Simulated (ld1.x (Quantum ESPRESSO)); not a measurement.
# Thulium: generating and testing an ultrasoft potential

Do these settings give a usable potential? It is generated, then checked for transferability, scattering, ghosts and hardness.

Program: ld1.x (Quantum ESPRESSO) 7.5. Reference atom: PBE, scalar-relativistic, spherical and spin-unpolarised. All values are calculated.

### Step 1. Starting point

Typed settings, in words:

| Quantity | Value |
| --- | --- |
| element | thulium (Tm, Z = 69) |
| type | ultrasoft |
| frozen core | [Kr] 4d10 |
| valence charge | 23 |
| reference configuration | 4f13 5s2 5p6 5d0 6s2 6p0 |
| partial waves | 5s (bound): rcut 1.60, rcutus 1.75 bohr; 6s (bound): rcut 1.60, rcutus 1.75 bohr; 5p (bound): rcut 1.95, rcutus 2.30 bohr; 6p (bound, empty): rcut 1.95, rcutus 2.30 bohr; 5d (bound, empty): rcut 3.25, rcutus 3.45 bohr; 5d channel at 0.4 Ry: rcut 3.25, rcutus 3.45 bohr; 4f (bound): rcut 0.70, rcutus 0.85 bohr; 4f channel at 0.7 Ry: rcut 0.70, rcutus 0.85 bohr |
| local potential | all-electron potential smoothed inside 2.05 bohr (lloc = -1) |
| core correction | Bessel-smoothed model core inside 0.85 bohr |
| augmentation charge | PSQ, radius 0.75 bohr |

The outer shells as boxes (Hund's rule for the drawing; the calculation is spin-unpolarised):

```
[Kr] core
4d [↑↓][↑↓][↑↓][↑↓][↑↓]
4f [↑↓][↑↓][↑↓][↑↓][↑↓][↑↓][↑ ]
5s [↑↓]
5p [↑↓][↑↓][↑↓]
5d [  ][  ][  ][  ][  ]
6s [↑↓]
6p [  ][  ][  ]
```

### Step 2. Generating the potential

Input file Tm.in:

```
 &input
   title='Tm', zed=69., rel=1, dft='PBE', iswitch=3,
   config='[Xe] 4f13 5d0 6s2 6p0',
   nld=4, rlderiv=3.75, eminld=-6.0, emaxld=5.0, deld=0.02
 /
 &inputp
   pseudotype=3, tm=.true., lloc=-1, rcloc=2.05,
   nlcc=.true., new_core_ps=.true., rcore=0.85,
   which_augfun='PSQ', rmatch_augfun=0.75,
   file_pseudopw='Tm.UPF', file_wfcaegen='ae.wfc', file_wfcncgen='nc.wfc', file_beta='beta', file_chi='chi', file_wfcusgen='us.wfc'
 /
8
5S  1  0   2.00   0.00  1.60  1.75  0.0
6S  2  0   2.00   0.00  1.60  1.75  0.0
5P  2  1   6.00   0.00  1.95  2.30  0.0
6P  3  1   0.00   0.00  1.95  2.30  0.0
5D  3  2   0.00   0.00  3.25  3.45  0.0
5D  3  2   0.00   0.40  3.25  3.45  0.0
4F  4  3  13.00   0.00  0.70  0.85  0.0
4F  4  3   0.00   0.70  0.70  0.85  0.0
 &test
   configts(1)='4f13 5s2 5p6 5d0 6s2 6p0'
 /
```

Launch:

```bash
$ ld1.x < Tm.in > Tm.out
```

The output, Tm.out (without the banner and most projector matrices):

```text
     Program LD1 v.7.5
     --------------------------- All-electron run ----------------------------

     Tm
     scalar relativistic calculation

     atomic number is 69.00
     dft =PBE   lsd =0 sic =0 latt =0  beta=0.20 tr2=1.0E-14
     Exchange-correlation= PBE
                           (   1   4   3   4   0   0   0)
     mesh =1269 r(mesh) = 101.07810 a.u. xmin = -7.00 dx = 0.01250
     1 Ry =  13.60569312 eV, c = 137.03599908

     n l     nl                  e(Ry)          e(Ha)          e(eV)
     1 0     1S 1( 2.00)     -4357.8710     -2178.9355    -59291.8555
     2 0     2S 1( 2.00)      -735.2324      -367.6162    -10003.3462
     2 1     2P 1( 6.00)      -649.0993      -324.5496     -8831.4458
     3 0     3S 1( 2.00)      -165.2394       -82.6197     -2248.1968
     3 1     3P 1( 6.00)      -139.1623       -69.5812     -1893.3997
     4 0     4S 1( 2.00)       -32.5497       -16.2749      -442.8614
     4 1     4P 1( 6.00)       -23.9831       -11.9915      -326.3060
     3 2     3D 1(10.00)      -106.9927       -53.4964     -1455.7104
     5 0     5S 1( 2.00)        -3.9229        -1.9615       -53.3744
     5 1     5P 1( 6.00)        -1.9771        -0.9886       -26.9003
     4 2     4D 1(10.00)       -12.6128        -6.3064      -171.6056
     4 3     4F 1(13.00)        -0.2272        -0.1136        -3.0906
     5 2     5D 1( 0.00)        -0.0579        -0.0290        -0.7884
     6 0     6S 1( 2.00)        -0.2847        -0.1424        -3.8741
     6 1     6P 1( 0.00)        -0.0823        -0.0411        -1.1196

     final scf error:  8.8E-15 reached in  29 iterations

     Etot =  -27134.947358 Ry,  -13567.473679 Ha, -369189.766667 eV

     Ekin =   29498.065845 Ry,   14749.032923 Ha,  401341.631609 eV
     Encl =  -66698.679213 Ry,  -33349.339606 Ha, -907481.761078 eV
     Eh   =   10635.946522 Ry,    5317.973261 Ha,  144709.424448 eV
     Exc  =    -570.280512 Ry,    -285.140256 Ha,   -7759.061647 eV

     normalization and overlap integrals

     s(1S/1S) =  1.000000  <r> =   0.0200  <r2> =    0.0005  r(max) =   0.0126
     s(2S/2S) =  1.000000  <r> =   0.0849  <r2> =    0.0085  r(max) =   0.0718
     s(2P/2P) =  1.000000  <r> =   0.0754  <r2> =    0.0069  r(max) =   0.0588
     s(3S/3S) =  1.000000  <r> =   0.2209  <r2> =    0.0558  r(max) =   0.2026
     s(3P/3P) =  1.000000  <r> =   0.2203  <r2> =    0.0562  r(max) =   0.2001
     s(4S/4S) =  1.000000  <r> =   0.4978  <r2> =    0.2798  r(max) =   0.4623
     s(4P/4P) =  1.000000  <r> =   0.5284  <r2> =    0.3178  r(max) =   0.4860
     s(3D/3D) =  1.000000  <r> =   0.1999  <r2> =    0.0469  r(max) =   0.1638
     s(5S/5S) =  1.000000  <r> =   1.2303  <r2> =    1.7071  r(max) =   1.0952
     s(5P/5P) =  1.000000  <r> =   1.4735  <r2> =    2.4818  r(max) =   1.2566
     s(4D/4D) =  1.000000  <r> =   0.5716  <r2> =    0.3795  r(max) =   0.4983
     s(4F/4F) =  1.000001  <r> =   0.8112  <r2> =    0.9293  r(max) =   0.4983
     s(5D/5D) =  1.000000  <r> =   3.7898  <r2> =   19.1453  r(max) =   2.1242
     s(6S/6S) =  1.000000  <r> =   3.9716  <r2> =   18.0393  r(max) =   3.3314
     s(6P/6P) =  1.000000  <r> =   5.8760  <r2> =   40.1292  r(max) =   4.6688

     ------------------------ End of All-electron run ------------------------

     --------------------- Generating US pseudopotential ---------------------

      Generating local potential from pseudized AE potential:
      Matching radius rcloc =   2.0500

      Local pseudo, rcloc= 2.046 Estimated cut-off energy=     5.99 Ry

      Computing core charge for nlcc:

       r > 0.85 : true rho core
      Core charge pseudized with two Bessel functions
      Integrated core pseudo-charge :  21.54
      Wfc-us  5S rcutus= 1.761  Estimated cut-off energy=    17.17 Ry
      Wfc-us  6S rcutus= 1.761  Estimated cut-off energy=    32.96 Ry
      Wfc-us  5P rcutus= 2.318  Estimated cut-off energy=    15.80 Ry
      Wfc-us  6P rcutus= 2.318  Estimated cut-off energy=    29.07 Ry
      Wfc-us  5D rcutus= 3.459  Estimated cut-off energy=     9.45 Ry
      Wfc-us  5D rcutus= 3.459  Estimated cut-off energy=    14.28 Ry
      Wfc-us  4F rcutus= 0.853  Estimated cut-off energy=   215.16 Ry
      Wfc-us  4F rcutus= 0.853  Estimated cut-off energy=   220.13 Ry

     Q pseudized with Bessel functions
     Expected ecutrho=    1127.9002 due to l1=  3   l2=  3

     ------------------- End of pseudopotential generation -------------------

     [... the all-electron block is printed once more ...]


     Computing logarithmic derivative in   3.75153
     Computing logarithmic derivative in   3.75153
     Computing the partial wave expansion
     R is outside the sphere for l=    0 j= 0.00
     R is outside the sphere for l=    0 j= 0.00
     R is outside the sphere for l=    1 j= 0.00
     R is outside the sphere for l=    1 j= 0.00
     R is outside the sphere for l=    2 j= 0.00
     R is outside the sphere for l=    2 j= 0.00
     R is outside the sphere for l=    3 j= 0.00
     R is outside the sphere for l=    3 j= 0.00

     ---------------------- Testing the pseudopotential ----------------------

     Tm
     scalar relativistic calculation

     atomic number is 69.00   valence charge is 23.00
     dft =PBE   lsd =0 sic =0 latt =0  beta=0.20 tr2=1.0E-14
     mesh =1269 r(mesh) = 101.07810 xmin = -7.00 dx = 0.01250

     n l     nl             e AE (Ry)        e PS (Ry)    De AE-PS (Ry)
     4 3     4F   1(13.00)       -0.22716       -0.22708       -0.00008
     1 0     5S   1( 2.00)       -3.92295       -3.92290       -0.00004
     2 1     5P   1( 6.00)       -1.97713       -1.97710       -0.00003
     3 2     5D   1( 0.00)       -0.05795       -0.05794       -0.00001
     2 0     6S   1( 2.00)       -0.28474       -0.28473       -0.00001
     3 1     6P   1( 0.00)       -0.08229       -0.08228       -0.00000

     eps = 2.6E-15  iter = 22

     Etot =  -27134.947358 Ry,  -13567.473679 Ha, -369189.766667 eV
     Etotps =  -550.393219 Ry,    -275.196610 Ha,   -7488.481238 eV

     Ekin =     276.436780 Ry,     138.218390 Ha,    3761.113996 eV
     Encl =    -990.699617 Ry,    -495.349809 Ha,  -13479.154969 eV
     Ehrt =     457.082219 Ry,     228.541110 Ha,    6218.920408 eV
     Ecxc =    -145.694135 Ry,     -72.847068 Ha,   -1982.269693 eV
     (Ecc =     -78.251170 Ry,     -39.125585 Ha,   -1064.661410 eV)
     Epseu=    -147.518466 Ry,     -73.759233 Ha,   -2007.090980 eV

     ---------------------- End of pseudopotential test ----------------------
```

Run time: 1.8 s. Hardware: 1 thread of Neoverse-V1, shared host. (Generation and the later configuration tests together.)

All-electron and pseudo partial waves u(r) = r·R(r), from the program's wave files:

| r (bohr) | 4f AE | 4f PS |
| --- | --- | --- |
| 0.173 | 0.3900 | 0.0347 |
| 0.345 | 0.9936 | 0.3570 |
| 0.518 | 1.1318 | 0.8704 |
| 0.690 | 1.0236 | 1.0114 |
| 0.862 | 0.8602 | 0.8602 |
| 1.035 | 0.7062 | 0.7062 |
| 1.208 | 0.5773 | 0.5773 |
| 1.380 | 0.4736 | 0.4736 |
| 1.553 | 0.3900 | 0.3900 |
| 1.725 | 0.3236 | 0.3236 |
| 1.898 | 0.2700 | 0.2700 |
| 2.070 | 0.2272 | 0.2272 |
| 2.242 | 0.1924 | 0.1924 |
| 2.415 | 0.1639 | 0.1639 |
| 2.588 | 0.1405 | 0.1405 |
| 2.760 | 0.1213 | 0.1213 |
| 2.932 | 0.1054 | 0.1054 |
| 3.105 | 0.0919 | 0.0919 |
| 3.278 | 0.0806 | 0.0806 |
| 3.450 | 0.0710 | 0.0710 |
| 3.623 | 0.0628 | 0.0628 |
| 3.795 | 0.0557 | 0.0557 |
| 3.968 | 0.0495 | 0.0495 |
| 4.140 | 0.0441 | 0.0441 |
| 4.312 | 0.0394 | 0.0394 |
| 4.485 | 0.0352 | 0.0352 |

### Step 3. Configuration tests

Input file Tm.test.in:

```
 &input
   title='Tm', zed=69., rel=1, dft='PBE', iswitch=2,
   config='[Xe] 4f13 5d0 6s2 6p0'
 /
 &test
   file_pseudo='Tm.UPF', nconf=8,
   configts(1)='4f13 5s2 5p6 5d0 6s2 6p0',
   configts(2)='4f13 5s2 5p6 5d0 6s1 6p0',
   configts(3)='4f13 5s2 5p6 5d0 6s0 6p0',
   configts(4)='4f12 5s2 5p6 5d0 6s0 6p0',
   configts(5)='4f13 5s2 5p6 5d0 6s0 6p1',
   configts(6)='4f12 5s2 5p6 5d1 6s2 6p0',
   configts(7)='4f13 5s2 5p6 5d0.5 6s1.5 6p0',
   configts(8)='4f13 5s2 5p5 5d0 6s2 6p0'
 /
```

Launch:

```bash
$ ld1.x < Tm.test.in > Tm.test.out
```

Tm.test.out, the pseudopotential blocks:

```text
     ---------------------- Testing the pseudopotential ----------------------

     Tm
     scalar relativistic calculation

     atomic number is 69.00   valence charge is 23.00
     dft =PBE   lsd =0 sic =0 latt =0  beta=0.20 tr2=1.0E-14
     mesh =1269 r(mesh) = 101.07810 xmin = -7.00 dx = 0.01250

     n l     nl             e AE (Ry)        e PS (Ry)    De AE-PS (Ry)
     4 3     4F   1(13.00)       -0.22716       -0.22708       -0.00008
     1 0     5S   1( 2.00)       -3.92295       -3.92290       -0.00004
     2 1     5P   1( 6.00)       -1.97713       -1.97710       -0.00003
     3 2     5D   1( 0.00)       -0.05795       -0.05794       -0.00001
     2 0     6S   1( 2.00)       -0.28474       -0.28473       -0.00001
     3 1     6P   1( 0.00)       -0.08229       -0.08228       -0.00000

     eps = 5.5E-15  iter = 19

     Etot =  -27134.947358 Ry,  -13567.473679 Ha, -369189.766667 eV
     Etotps =  -550.393219 Ry,    -275.196610 Ha,   -7488.481236 eV

     Ekin =     276.436780 Ry,     138.218390 Ha,    3761.113997 eV
     Encl =    -990.699617 Ry,    -495.349809 Ha,  -13479.154971 eV
     Ehrt =     457.082219 Ry,     228.541110 Ha,    6218.920410 eV
     Ecxc =    -145.694135 Ry,     -72.847068 Ha,   -1982.269693 eV
     (Ecc =     -78.251170 Ry,     -39.125585 Ha,   -1064.661410 eV)
     Epseu=    -147.518466 Ry,     -73.759233 Ha,   -2007.090979 eV

     ---------------------- End of pseudopotential test ----------------------
```

7 tests gave no usable energy difference (4f13 5s2 5p6 5d0 6s1 6p0; 4f13 5s2 5p6 5d0 6s0 6p0; 4f12 5s2 5p6 5d0 6s0 6p0; 4f13 5s2 5p6 5d0 6s0 6p1; others); the test run stopped with "negative rho".

### Step 4. Scattering by logarithmic derivatives

Taken from the files of the generation run. The phase is arctan(r·u′/u) with u = r·R, unwrapped, with energies in Ry. A pole is an energy at which the radial function vanishes at the test radius. The pseudo phase is shifted by a multiple of π to meet the all-electron one at the reference energy. Levels narrower than the energy grid can be missing from the poles. Left out: s, p, where the overlap operator is not positive , so their phases aren't trusted. The last column is the largest difference on the grid between −1 and +1 Ry.

```tsv
channel	radius (bohr)	reference (Ry)	poles AE	poles PS	window around the reference with phases within 0.05 rad (Ry)	largest difference near zero (rad)
d	3.75	-0.06	0.28, 3.11	0.28, 0.59, 3.87	below 0.6	3.129
f	3.75	-0.23	-0.23, 2.21	-0.23, 2.22	the whole range	0.000
```

Phases (rad) along the scan:

| E (Ry) | d AE | d PS | f AE | f PS |
| --- | --- | --- | --- | --- |
| -6.00 | 1.462 | 1.462 | 1.466 | 1.466 |
| -5.48 | 1.456 | 1.456 | 1.461 | 1.461 |
| -4.96 | 1.451 | 1.451 | 1.456 | 1.456 |
| -4.44 | 1.444 | 1.444 | 1.450 | 1.450 |
| -3.92 | 1.435 | 1.435 | 1.444 | 1.444 |
| -3.40 | 1.425 | 1.425 | 1.435 | 1.435 |
| -2.88 | 1.413 | 1.412 | 1.425 | 1.425 |
| -2.36 | 1.395 | 1.395 | 1.413 | 1.413 |
| -1.84 | 1.371 | 1.371 | 1.396 | 1.396 |
| -1.32 | 1.333 | 1.332 | 1.373 | 1.373 |
| -0.80 | 1.253 | 1.252 | 1.338 | 1.338 |
| -0.28 | 0.876 | 0.875 | 1.234 | 1.234 |
| 0.24 | -1.538 | -1.538 | -1.967 | -1.967 |
| 0.76 | -1.847 | -4.976 | -2.418 | -2.418 |
| 1.28 | -2.546 | -5.505 | -4.139 | -4.139 |
| 1.80 | -4.279 | -7.215 | -4.592 | -4.592 |
| 2.32 | -4.574 | -7.634 | -4.736 | -4.736 |
| 2.84 | -4.677 | -7.754 | -4.854 | -4.854 |
| 3.36 | -4.741 | -7.814 | -5.121 | -5.117 |
| 3.88 | -4.802 | -7.855 | -7.076 | -7.053 |
| 4.40 | -4.893 | -7.887 | -7.659 | -7.655 |
| 4.92 | -5.156 | -7.917 | -7.776 | -7.774 |

### Step 5. Plane-wave convergence, by spherical Bessel functions

This step uses the generator's waves and projectors in a separate script. Basis: spherical Bessel functions vanishing at 20 bohr, q² up to the cutoff; potential fixed at the reference.

No cutoffs are read. The overlap operator is not positive in s, p (lowest eigenvalue -15.742), so the test is not defined there. The ghost test is not conclusive.

### Step 6. What came out

| quantity | value |
| --- | --- |
| cutoffs | not determined |
| bound ghosts | not determined |
| configuration tests | no usable energy difference |
| largest phase difference near zero energy, channels read | 3.129 rad |
| lowest eigenvalue of the overlap (Bessel basis) | -15.742 (s) |
| density cutoff estimated by the generator | 1128 Ry |

In words: The overlap operator is not positive definite in s, p, so a plane-wave run would break down once the basis is large enough. The test run broke off, so later configurations gave nothing; no test gave an energy difference. No cutoffs are read. Ghosts could not be judged. Near zero energy the largest phase difference among the channels read is 3.13 rad, in the d channel. A step near π is an extra or missing state, not a misfit of shape. These are tests on the free atom; a crystal test is still owed.
